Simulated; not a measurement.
**Ge2Pd: a trial structure relaxed**

The task: take a trial cell of Ge2Pd to zero force and stress.

Program: an electronic-structure code. Level of theory: DFT PBE, scalar-relativistic, plane waves, PAW. These are calculated values, not measurements.

### 1 The system as given

Symmetry: P-3m1, No. 164, trigonal system. The conventional cell has a = 4.413 Å, b = 4.413 Å, c = 15.000 Å, α = 90.00°, β = 90.00°, γ = 120.00°. Around Ge (site symmetry 3m) lie 3 Pd at 2.58 Å and 3 Ge at 2.69 Å. Pd (site symmetry -3m) has 6 Ge at 2.58 Å as nearest neighbours.

As a file:

```xyz
3
Lattice="4.4127 0.0000 0.0000 -2.2063 3.8215 0.0000 0.0000 0.0000 15.0000" Properties=species:S:1:pos:R:3 pbc="T T F"
Ge    0.0000    2.5477    7.0697
Ge    2.2063    1.2738    7.9303
Pd    0.0000    0.0000    7.5000
```

A structure generator made this guess: species swapped into a sheet modelled on a layer of SiNi2, with Ge on the Ni sites and Pd on the Si sites. Its size is a rough estimate.

Only a and b are periodic; c spans vacuum, so the box's volume, pressure and space group aren't properties of the sheet.

### 2 A first look at the guess

The input, input.yaml:

```yaml
crystal:
  lattice:
    - [4.41269762, 0.0, 0.0]
    - [-2.20634826, 3.82150863, 0.0]
    - [0.0, 0.0, 15.0]
  atoms:
    - { symbol: Ge, position: [0.33333333, 0.66666667, 0.47131427] }
    - { symbol: Ge, position: [0.66666667, 0.33333333, 0.52868573] }
    - { symbol: Pd, position: [0.0, 0.0, 0.5] }
  periodic: [true, true, false]
basis:
  ecutwfc: 420
kpoints:
  mp_grid: { grid: [6, 6, 1] }
hamiltonian:
  xc: pbe
scf:
  occupations: { method: gaussian, width: 0.1 }
  lower_state_search: "off"
output:
  forces: true
  stress: true
  eigenvalues: true
```

Launch:

```sh
> dft run input.yaml --threads 1 --pin off --max-ram 2048MiB --backend cpu --events-out ev --progress --plain --runs-dir out
```

Standard output, cut to the lines that bear on the results:

```text
Warning: crystal.periodic: the lattice vector that does not repeat stood 0.000° off the slab's normal, 15.000 Å along it as the deck builds it. The run solves the slab on a vector along the normal, 25.521 Å long, with every atom where it was (on the deck's vector they left 14.14 Å outside [...]
Warning: the atoms were moved onto the symmetric positions of the space group found under crystal.symmetry.tolerance 1.0e-5 (fractional; no operation is sought that the atoms, as they stand in a round, miss by more than twice it, and no atom is moved by as much as it), and the run uses [...]
Warning: RAYON_NUM_THREADS=1 ignored (pool sized by the plan → 1); use --threads N
[...]
Pseudopotentials: kind: paw
Pseudopotential: Ge, paw, valence charge 14, recommended cutoff 420 eV (normal), Ge.paw
Pseudopotential: Pd, paw, valence charge 18, recommended cutoff 420 eV (normal), Pd.paw
Functional definition: PBE
[...]
Crystal: 3 atoms, lattice volume = 430.367 Å³
Basis set: ecut = 420 eV, 8443 PW (Γ), exchange–correlation on 60×60×360 points (8 copies of the dense FFT grid, shifted against one another)
Bands: 28, of which v1, the nominal top of the filled ones, is band 23 counted from 1 (22 counted from 0)
Symmetry: 12 space group operations
Space group: P-3m1 (ITA 164), of the structure as read, at distance tolerance 7.5e-5 Å
k-points: 7 of 36
[...]
SCF iter   1: F=—  HF=-15562.074776 eV  |F-HF|=—  |Δ(HF+E_count)|=         —  Δρ=2.51e-3  dr2=3.12e-2  ethr=1.77e-3  ⟨swp⟩=9.7  Hψ=1145  notcnv=0
[...]
SCF iter   7: F=-15562.065577 eV  HF=-15562.065576 eV  |F-HF|=2.05e-7  |Δ(HF+E_count)|=   3.97e-7  Δρ=5.06e-6  dr2=5.90e-8  ethr=2.17e-10  ⟨swp⟩=15.3  Hψ=1428  notcnv=0
[...]
SCF converged after 7 iterations
Free energy (F): -15562.065577 eV
[...]
E sigma→0 (E₀):  -15562.059353 eV
Entropy (-TS):   -0.012447 eV (-4.149 meV/atom)
Fermi energy:    -4.596009 eV
[...]
--- Forces (eV/Å), atoms counted from 1 ---
  atom   1  Ge    -0.00000000     0.00000000    -0.66252589
  atom   2  Ge     0.00000000    -0.00000000     0.66252589
  atom   3  Pd    -0.00000000     0.00000000     0.00000000
[...]
--- 2D stress c σ (N/m, compression-positive) ---
       -0.606715      -0.000000       0.000000
       -0.000000      -0.606715      -0.000000
        0.000000       0.000000       0.000000
  P = ½ c Tr σ = -0.6067 N/m
--- Band table (eV; the first three rows and the last of 7) ---
[...]
  ° read free of the cell's end (the report's vacuum.weakly_bound_levels)
```

It took 2.4 s on 1 thread of AMD EPYC 9R45 (Zen 5), shared host; peak memory 0.62 GiB.

From the probe: largest force 0.66 eV/Å, gap on this mesh none (metal). A guess like this is first relaxed loosely on the coarse mesh.

### 3 Rough relaxation on the coarse mesh

input.yaml: that of step 2 with these lines changed.

```diff
@@ -23 +23,6 @@
   eigenvalues: true
+relax:
+  adjacent_minimum: "off"
+  f_tol: 0.04
+  max_steps: 70
+  cell: { stress_2d_tol: 0.16 }
```

Launch:

```sh
> dft run input.yaml --threads 1 --pin off --max-ram 2048MiB --backend cpu --events-out ev --progress --plain --runs-dir out
```

Standard output, cut to the lines that bear on the results:

```text
Warning: crystal.periodic: the lattice vector that does not repeat stood 0.000° off the slab's normal, 15.000 Å along it as the deck builds it. The run solves the slab on a vector along the normal, 25.521 Å long, with every atom where it was (on the deck's vector they left 14.14 Å outside [...]
Warning: the atoms were moved onto the symmetric positions of the space group found under crystal.symmetry.tolerance 1.0e-5 (fractional; no operation is sought that the atoms, as they stand in a round, miss by more than twice it, and no atom is moved by as much as it), and the run uses [...]
Warning: RAYON_NUM_THREADS=1 ignored (pool sized by the plan → 1); use --threads N
[...]
[... 4 set-up lines as earlier in the session ...]
[...]
Crystal: 3 atoms, lattice volume = 430.367 Å³
Basis set: ecut = 420 eV, 8443 PW (Γ), exchange–correlation on 60×60×360 points (8 copies of the dense FFT grid, shifted against one another)
[...]
Entropy (-TS):   -0.023673 eV (-7.891 meV/atom)
Fermi energy:    -4.292931 eV
[...]
--- Forces (eV/Å), atoms counted from 1 ---
  atom   1  Ge     0.00000000     0.00000000    -0.01827428
  atom   2  Ge    -0.00000000    -0.00000000     0.01827428
  atom   3  Pd    -0.00000000    -0.00000000     0.00000000
[...]
--- 2D stress c σ (N/m, compression-positive) ---
       -0.143942       0.000000       0.000000
        0.000000      -0.143942      -0.000000
        0.000000      -0.000000      -0.000000
  P = ½ c Tr σ = -0.1439 N/m
--- Band table (eV; the first three rows and the last of 7) ---
[...]
  ° read free of the cell's end (the report's vacuum.weakly_bound_levels)
--- Relaxed structure (4 steps of the walk, 4 accepted, 1 SCFs on fresh bases) ---
  F+E_penalty+E_count = -15562.29326520 eV   max|allowed force component| = 1.827e-2 eV/Å   (the final SCF, on the basis selected at the relaxed cell)
  cell:  # Å, volume = 396.4535 Å³
    - [4.235266427170331, -3.0477448570149444e-7, 6.425802115345982e-98]
    - [-2.117632949642718, 3.667848470112106, -1.2807636788796245e-97]
    - [3.7164067240359034e-97, -6.407643598377432e-97, 25.5211438]
  atoms:
    - { symbol: Ge, position: [0.33333333333333326, 0.6666666666666665, 0.26584615977684317] }
    - { symbol: Ge, position: [0.6666666666666665, 0.33333333333333326, 0.32190179217819404] }
    - { symbol: Pd, position: [-5.6949084771404635e-34, -1.3999202355515137e-34, 0.2938739759775187] }
```

Wall time 14 s (1 thread of AMD EPYC 9R45 (Zen 5), shared host); peak memory 0.64 GiB.

Step by step:

```
step  energy from step 1 (eV/cell)  largest force component (eV/Å)  area (Å²)
   1                        0.0000                          0.6625     16.863
   2                       -0.1538                          0.2056     16.328
   3                       -0.1747                          0.5281     15.331
   4                       -0.2292                          0.0179     15.534
   5                       -0.2277                          0.0183     15.534
```

Step 1 is the start. The plane-wave basis is chosen anew at step 5, where the geometry repeats and the energy can jump. The program itself set the box along c to 25.5 Å, to cut off the images.

```
                                                before           after
                                 a (Å)           4.413           4.235
                                 b (Å)           4.413           4.235
                                 γ (°)           120.0           120.0
                        area (Å²/atom)            5.62            5.18
thickness between outermost nuclei (Å)            0.86            1.43
                 shortest distance (Å)           2.584           2.548
                           layer group  p-3m1 (No. 72)  p-3m1 (No. 72)
```

### 4 Spin check on a coarse mesh

The input, input.yaml:

```yaml
crystal:
  lattice:
    - [4.2352664272, -3.048e-07, 0.0]
    - [-2.1176329496, 3.6678484701, 0.0]
    - [0.0, 0.0, 25.5211438]
  atoms:
    - { symbol: Ge, position: [0.3333333333, 0.6666666667, 0.2658461598] }
    - { symbol: Ge, position: [0.6666666667, 0.3333333333, 0.3219017922] }
    - { symbol: Pd, position: [0.0, 0.0, 0.293873976], spin: 1.0 }
  periodic: [true, true, false]
basis:
  ecutwfc: 420
kpoints:
  mp_grid: { grid: [6, 6, 1] }
hamiltonian:
  xc: pbe
scf:
  occupations: { method: gaussian, width: 0.1 }
  lower_state_search: "off"
output:
  forces: true
  stress: true
  eigenvalues: true
  populations: true
magnetization:
  spin_polarized: true
```

Launch:

```sh
> dft run input.yaml --threads 1 --pin off --max-ram 2048MiB --backend cpu --events-out ev --progress --plain --runs-dir out
```

Standard output, cut to the lines that bear on the results:

```text
[...]
SCF converged after 16 iterations
Magnetization: 0.3663 μB (23.1832 up, 22.8168 down)
Absolute magnetization: 0.3739 μB (∫|ρ↑−ρ↓|, with the PAW one-centre terms)
Spin contamination: 0.0009 ħ² per cell (⟨S²⟩ above its minimum at these occupations)
Per-site moments (μB) at R_I (Å): [(0.0601488949588569, 1.0509296604331775), (0.060148894958856794, 1.0509296604331777), (0.0771669798095995, 1.0509296604331775)]
Free energy (F): -15562.296991 eV
[...]
E sigma→0 (E₀):  -15562.290965 eV
Entropy (-TS):   -0.012053 eV (-4.018 meV/atom)
Fermi energy:    -4.322163 eV
[...]
--- Forces (eV/Å), atoms counted from 1 ---
  atom   1  Ge     0.00000000    -0.00000000    -0.02141829
  atom   2  Ge    -0.00000000     0.00000000     0.02141829
  atom   3  Pd     0.00000000     0.00000000     0.00000000
[...]
--- 2D stress c σ (N/m, compression-positive) ---
       -0.157251      -0.000000       0.000000
       -0.000000      -0.157251      -0.000000
        0.000000       0.000000       0.000000
  P = ½ c Tr σ = -0.1573 N/m
--- Band table (eV; the first three rows and the last of 14) ---
[...]
  ° read free of the cell's end (the report's vacuum.weakly_bound_levels)
--- Löwdin populations: 3 sites ---
  site symbol       q [e]    m [muB]
     0     Ge     14.2780     0.1545
     1     Ge     14.2780     0.1545
     2     Pd     17.2395     0.0595
  spilling = 0.004444 (of n_electrons = 46.000000)
```

It took 8.3 s on 1 thread of AMD EPYC 9R45 (Zen 5), shared host; peak memory 0.75 GiB.

Site by site:

```
atom  moment in the atom's sphere (μB)  Löwdin electrons
 Ge1                              0.06             14.28
 Ge2                              0.06             14.28
 Pd3                              0.08             17.24
```

The Löwdin counts miss 0.20 of the 46 electrons, which the atomic orbitals do not span, so they are no charges.

The same cell is solved with trial moments on Pd. The largest site moment that stays is 0.08 μB and the cell's total 0.37 μB. The workflow keeps spin only above 0.25 μB on a site, so the next run goes without spin, although a moment survived, so a magnetic state may lie a little lower.

(Part 1 of 2 ends here.)
